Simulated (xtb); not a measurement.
**C2H9AsSi2 (SMILES C1C[SiH2][AsH][SiH2]1) at GFN0-xTB**

Aim: the vertical singlet–triplet gap of C2H9AsSi2 at GFN0-xTB, from 2 runs. 

Program for the calculation: xtb 6.7.1.

10 further runs of the same task are left out: 10 set aside as unsound or not needed.

### Step 1. The molecule

C2H9AsSi2: 14 atoms, total charge 0, spin state singlet. SMILES: `C1C[SiH2][AsH][SiH2]1`. Geometry: a GFN2-xTB relaxation, a rough one for these elements and not checked as a minimum. This is one conformer, not always the lowest.

Bond lengths: C1–C2 1.525 Å, C2–Si3 1.914 Å, Si3–As4 2.338 Å, C1–Si5 1.916 Å, As4–Si5 2.340 Å, C1–H6 1.093 Å, C1–H7 1.091 Å, C2–H8 1.093 Å, C2–H9 1.091 Å, Si3–H10 1.475 Å, Si3–H11 1.470 Å, As4–H12 1.508 Å, Si5–H13 1.473 Å, Si5–H14 1.473 Å. Some angles: C1–C2–Si3 110.3°, C2–C1–Si5 111.1°, C2–Si3–As4 104.5°, Si3–As4–Si5 88.6°, C1–Si5–As4 104.8°, C1–C2–H8 109.1°, C1–C2–H9 110.3°, Si3–C2–H8 109.1°, Si3–C2–H9 111.3°, C2–C1–H6 109.0°.

### Step 2. Energy and gradient at GFN0-xTB

Input file coord:

```
$coord
     -0.713522790136      2.349061853739      0.339224736632  c
     -0.157943309496      0.367173786015      2.357036497984  c
      2.363197005151     -1.947495052256      1.184782691095  si
      1.310033738636     -2.679858411854     -3.043857457980  as
     -1.418655196279      0.793458205208     -2.853165194744  si
      0.935565609780      3.576533457989      0.131411554706  h
     -2.272357870340      3.561151087335      0.933600294610  h
     -1.891502467183     -0.676030623824      2.776876951093  h
      0.419556994189      1.276415510878      4.115180992553  h
      4.856218195063     -0.717302242385      1.386246393242  h
      2.411252740500     -4.182606420679      2.834967132164  h
     -0.757647895146     -4.506429889395     -2.333396024165  h
     -0.964289446874      2.654592773568     -4.871997408204  h
     -4.119905307864      0.131335965661     -2.956930056247  h
$end
```

Started as:

```console
xtb coord --grad --gfn 0 > out.txt
```

Output:

```text
* xtb version 6.7.1
[...]
          :  # basis functions                  56          :
[...]
          :  # electrons                        30          :
[...]
 Zeroth order Hamiltonian       ...        0 min,  0.000 sec (  8.524%)
[...]
         ::                     SUMMARY                     ::
         :::::::::::::::::::::::::::::::::::::::::::::::::::::
         :: total energy             -15.320733534003 Eh    ::
         :: gradient norm              0.028210602793 Eh/a0 ::
         :: HOMO-LUMO gap              3.765946332703 eV    ::
         ::.................................................::
         :: H0 energy                -15.410203534699 Eh    ::
         :: repulsion energy           0.169948717300 Eh    ::
         :: electrostat energy        -0.075610728328 Eh    ::
         :: -> Gsolv                   0.000000000000 Eh    ::
         ::    -> Gsasa                0.000000000000 Eh    ::
         ::    -> Gshift               0.000000000000 Eh    ::
         :: dispersion energy         -0.004867988276 Eh    ::
         :: short-range corr.          0.000000000000 Eh    ::
         :: add. restraining           0.000000000000 Eh    ::
         :: total charge               0.000000000000 e     ::
         :::::::::::::::::::::::::::::::::::::::::::::::::::::
[...]
        15        2.0000           -0.3936710             -10.7123 (HOMO)
        16                         -0.2552750              -6.9464 (LUMO)
[...]
     #   Z          covCN         q      C6AA      α(0)
     1   6 c        3.717    -0.381    32.247     8.207
     2   6 c        3.714    -0.381    32.267     8.211
     3  14 si       3.678     0.458   138.928    21.796
     4  33 as       2.819    -0.161   241.982    28.269
     5  14 si       3.674     0.458   138.958    21.800
     6   1 h        0.924     0.112     1.681     2.028
     7   1 h        0.924     0.120     1.611     1.985
     8   1 h        0.924     0.111     1.688     2.032
     9   1 h        0.924     0.121     1.609     1.984
    10   1 h        0.915    -0.112     5.992     3.829
    11   1 h        0.916    -0.117     6.205     3.896
    12   1 h        0.971     0.001     3.027     2.719
    13   1 h        0.916    -0.116     6.162     3.883
    14   1 h        0.916    -0.113     6.037     3.843
[...]
     #   Z sym  total        # sym  WBO       # sym  WBO       # sym  WBO
 ---------------------------------------------------------------------------
     1   6 c    3.899 --     2 c    1.008     7 h    0.949     6 h    0.948
                             5 si   0.921
     2   6 c    3.900 --     1 c    1.008     9 h    0.949     8 h    0.948
                             3 si   0.921
     3  14 si   3.838 --     4 as   0.969     2 c    0.921    11 h    0.863
                            10 h    0.861
     4  33 as   3.067 --     5 si   0.970     3 si   0.969    12 h    0.904
     5  14 si   3.838 --     4 as   0.970     1 c    0.921    13 h    0.863
                            14 h    0.862
     6   1 h    0.984 --     1 c    0.948
     7   1 h    0.987 --     1 c    0.949
     8   1 h    0.985 --     2 c    0.948
     9   1 h    0.987 --     2 c    0.949
[...]
          | TOTAL ENERGY              -15.320733534003 Eh   |
          | GRADIENT NORM               0.028210602793 Eh/α |
          | HOMO-LUMO GAP               3.765946332703 eV   |
           -------------------------------------------------
[...]
```

Standard error:

```text
normal termination of xtb
```

It took 0.029 s on 1 thread of Intel Xeon 6975P-C (Granite Rapids), shared host.

### Step 3. The triplet at the same level

Input file struc.tmol:

```
$coord
     -0.713522790136      2.349061853739      0.339224736632  c
     -0.157943309496      0.367173786015      2.357036497984  c
      2.363197005151     -1.947495052256      1.184782691095  si
      1.310033738636     -2.679858411854     -3.043857457980  as
     -1.418655196279      0.793458205208     -2.853165194744  si
      0.935565609780      3.576533457989      0.131411554706  h
     -2.272357870340      3.561151087335      0.933600294610  h
     -1.891502467183     -0.676030623824      2.776876951093  h
      0.419556994189      1.276415510878      4.115180992553  h
      4.856218195063     -0.717302242385      1.386246393242  h
      2.411252740500     -4.182606420679      2.834967132164  h
     -0.757647895146     -4.506429889395     -2.333396024165  h
     -0.964289446874      2.654592773568     -4.871997408204  h
     -4.119905307864      0.131335965661     -2.956930056247  h
$end
```

Started as:

```console
xtb struc.tmol --gfn 0 --grad -u 2 -P 1 > xtb.out
```

Output:

```text
* xtb version 6.7.1
[...]
          :  # basis functions                  56          :
[...]
          :  # electrons                        30          :
[...]
 Zeroth order Hamiltonian       ...        0 min,  0.000 sec (  8.288%)
[...]
         ::                     SUMMARY                     ::
         :::::::::::::::::::::::::::::::::::::::::::::::::::::
         :: total energy             -15.182395191696 Eh    ::
         :: gradient norm              0.066559395735 Eh/a0 ::
         :: HOMO-LUMO gap              0.205046635904 eV    ::
         ::.................................................::
         :: H0 energy                -15.271865192391 Eh    ::
         :: repulsion energy           0.169948717300 Eh    ::
         :: electrostat energy        -0.075610728328 Eh    ::
         :: -> Gsolv                   0.000000000000 Eh    ::
         ::    -> Gsasa                0.000000000000 Eh    ::
         ::    -> Gshift               0.000000000000 Eh    ::
         :: dispersion energy         -0.004867988276 Eh    ::
         :: short-range corr.          0.000000000000 Eh    ::
         :: add. restraining           0.000000000000 Eh    ::
         :: total charge               0.000000000000 e     ::
         :::::::::::::::::::::::::::::::::::::::::::::::::::::
[...]
        16        0.9814           -0.2552750              -6.9464 (HOMO)
        17        0.0186           -0.2477396              -6.7413 (LUMO)
[...]
     #   Z          covCN         q      C6AA      α(0)
     1   6 c        3.717    -0.381    32.247     8.207
     2   6 c        3.714    -0.381    32.267     8.211
     3  14 si       3.678     0.458   138.928    21.796
     4  33 as       2.819    -0.161   241.982    28.269
     5  14 si       3.674     0.458   138.958    21.800
     6   1 h        0.924     0.112     1.681     2.028
     7   1 h        0.924     0.120     1.611     1.985
     8   1 h        0.924     0.111     1.688     2.032
     9   1 h        0.924     0.121     1.609     1.984
    10   1 h        0.915    -0.112     5.992     3.829
    11   1 h        0.916    -0.117     6.205     3.896
    12   1 h        0.971     0.001     3.027     2.719
    13   1 h        0.916    -0.116     6.162     3.883
    14   1 h        0.916    -0.113     6.037     3.843
[...]
     #   Z sym  total        # sym  WBO       # sym  WBO       # sym  WBO
 ---------------------------------------------------------------------------
     1   6 c    3.905 --     2 c    1.008     7 h    0.949     6 h    0.947
                             5 si   0.887
     2   6 c    3.912 --     1 c    1.008     8 h    0.950     9 h    0.947
                             3 si   0.894
     3  14 si   3.909 --     4 as   0.912     2 c    0.894    11 h    0.857
                            10 h    0.856     5 si   0.225
     4  33 as   2.931 --     5 si   0.912     3 si   0.912    12 h    0.849
     5  14 si   3.916 --     4 as   0.912     1 c    0.887    13 h    0.860
                            14 h    0.859     3 si   0.225
     6   1 h    0.990 --     1 c    0.947
     7   1 h    0.990 --     1 c    0.949
     8   1 h    0.988 --     2 c    0.950
     9   1 h    0.989 --     2 c    0.947
[...]
          | TOTAL ENERGY              -15.182395191696 Eh   |
          | GRADIENT NORM               0.066559395735 Eh/α |
          | HOMO-LUMO GAP               0.205046635904 eV   |
           -------------------------------------------------
[...]
```

Standard error:

```text
normal termination of xtb
```

Run time: 0.029 s. Hardware: 1 thread of Intel Xeon 6975P-C (Granite Rapids), shared host.

### Step 4. Outcome

Level: GFN0-xTB.

| quantity | value |
| --- | --- |
| singlet: total energy | -15.32073 Eh |
| singlet: dipole moment | 1.34 D |
| singlet: HOMO energy | -10.71 eV |
| singlet: LUMO energy | -6.95 eV |
| singlet: HOMO–LUMO gap | 3.77 eV |
| singlet: dispersion energy | -12.78 kJ/mol |
| singlet: largest force on an atom | 0.576 eV/Å |
| singlet: mean polarisability (D4 model) | 114.5 bohr³ |
| triplet: total energy | -15.18240 Eh |
| triplet: dipole moment | 1.04 D |
| triplet: HOMO energy (partly filled) | -6.95 eV |
| triplet: LUMO energy | -6.74 eV |
| triplet: dispersion energy | -12.78 kJ/mol |
| triplet: largest force on an atom | 2.275 eV/Å |
| triplet: mean polarisability (D4 model) | 114.5 bohr³ |
| vertical energy of the triplet above the singlet | 3.764 eV |

In words: The method runs without spin polarisation, so open shells lack the exchange term that lowers high spin: such gaps come out too high and can have the wrong sign. The largest force (singlet) is 0.58 eV/Å: the shape isn't a stationary point for this species at this level. At this shape the triplet lies 3.76 eV (87 kcal/mol) above the singlet.
